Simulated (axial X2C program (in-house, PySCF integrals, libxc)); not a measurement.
# AtSn⁺: properties at the nuclei

Wanted for AtSn⁺: properties at the nuclei, at the two-component level.

The runs use an in-house X2C program for linear molecules on PySCF integrals; two-component X2C with atomic mean-field terms, At dyall-cv3z, Sn dyall-cv3z.

All values are calculated.

### Step 1. The job

File task.json:

```json
{"zs": [85, 50], "q": 1, "bas": ["dyall-cv3z", "dyall-cv3z"], "r0": 2.87, "levels": ["PBE0", "HF", "BP86", "LDA", "PBE50"], "nst": 2}
```

Keys: zs atomic numbers; q charge; bas basis sets; r0 starting distance in Å; levels methods (HF also brings MP2); nst determinants followed.

The run is started by

```sh
$ python soeom.py task.json out
```

Nuclei are Gaussian, cores are contracted, and the Gaunt term is on.

### Step 2. Expectation values, lowest determinant

R = 2.711 Å. State: Ω = 0 (closed shell).

Output of the PBE0 run:

```text
two-component X2C + atomic mean field  PBE0
basis functions 277  fitting functions 1469  grid points 5804
iter        total energy     max residual
   1     -29058.171788030     5.42e-05
   2     -29058.171788030     7.78e-06
converged
one-electron -41319.95659012  Coulomb 12045.90524721  exact exchange -144.61082143  xc functional -442.60407092  nuclear repulsion 829.58434025  atomic mean-field constant -26.48989302
```

The highest occupied spinor is 78% At p, 17% Sn p, 4% Sn d.

| level | qzz At (a.u.) | qzz Sn (a.u.) |
| --- | --- | --- |
| PBE0 | 7.91 | -5.51 |
| HF | 10.92 | -6.69 |
| BP86 | 6.46 | -4.95 |
| LDA | 6.51 | -4.96 |
| PBE50 | 9.34 | -6.03 |

Eeff is the effective electric field on the electron dipole moment in this Ω state and Ws the scalar–pseudoscalar constant (defined with the proton number Z and per Ω); A∥ is the parallel hyperfine constant, which follows by multiplying with the nuclear g factor gI = μI/(I μN); qzz is the electric field gradient, eQq0 = 234.96 MHz × Q/barn × qzz. The operators were transformed with the bare-nucleus X2C matrices.

### Step 3. Expectation values, a higher determinant

R = 2.711 Å. State: Ω = 1 (excess of +ω over −ω: ω = -1/2, ω = 3/2), 1.99 eV above the lowest in the PBE0 search for states (made at or near this distance, with looser thresholds).

Output of the PBE0 run:

```text
two-component X2C + atomic mean field  PBE0
basis functions 277  fitting functions 1469  grid points 5804
iter        total energy     max residual
   1     -29058.098604772     9.17e-05
   2     -29058.098604773     1.39e-05
   3     -29058.098604774     3.22e-06
converged
one-electron -41318.00403731  Coulomb 12044.04385459  exact exchange -144.62168158  xc functional -442.61118770  nuclear repulsion 829.58434025  atomic mean-field constant -26.48989302
```

The highest occupied spinor is 89% Sn p, 6% At p, 4% At d.

| level | Eeff magnitude (GV/cm) | Ws magnitude At (kHz) | A∥/gI At (MHz) | qzz At (a.u.) | A∥/gI Sn (MHz) | qzz Sn (a.u.) |
| --- | --- | --- | --- | --- | --- | --- |
| PBE0 | 5.37 | 5.48 | 962 | -4.16 | -1360 | 0.11 |
| HF | 13.1 | 17.1 | 528 | -4.90 | -1300 | 0.30 |
| BP86 | 3.73 | 3.25 | 1160 | -4.29 | -1370 | 0.03 |
| LDA | 3.31 | 2.28 | 1250 | -4.18 | -1360 | 0.03 |
| PBE50 | 7.6 | 8.54 | 852 | -4.16 | -1360 | 0.21 |

### Step 4. Outcome

```
                                        quantity                                            value
                              lowest determinant                             Ω = 0 (closed shell)
                             qzz At (a.u.), PBE0                                             7.91
                             qzz Sn (a.u.), PBE0                                            -5.51
                              higher determinant  Ω = 1 (excess of +ω over −ω: ω = -1/2, ω = 3/2)
Eeff magnitude (GV/cm), PBE0, higher determinant                                             5.37
 Ws magnitude At (kHz), PBE0, higher determinant                                             5.48
        A∥/gI At (MHz), PBE0, higher determinant                                              962
         qzz At (a.u.), PBE0, higher determinant                                            -4.16
```

The expectation values come from single determinants, which for open shells can mix terms of unlike spin or miss the lowest Ω, so a determinant need not be a state. Eeff is the effective electric field on the electron dipole moment in this Ω state and Ws the scalar–pseudoscalar constant (defined with the proton number Z and per Ω); A∥ is the parallel hyperfine constant, which follows by multiplying with the nuclear g factor gI = μI/(I μN); qzz is the electric field gradient, eQq0 = 234.96 MHz × Q/barn × qzz. The operators were transformed with the bare-nucleus X2C matrices.

Run times: of two timed runs behind this (inputs of 2 atoms), the shorter took 6.9 s of wall time and the longer 10 s, on one thread of Arm Neoverse V2. The hosts were shared with other jobs, which can slow a run.
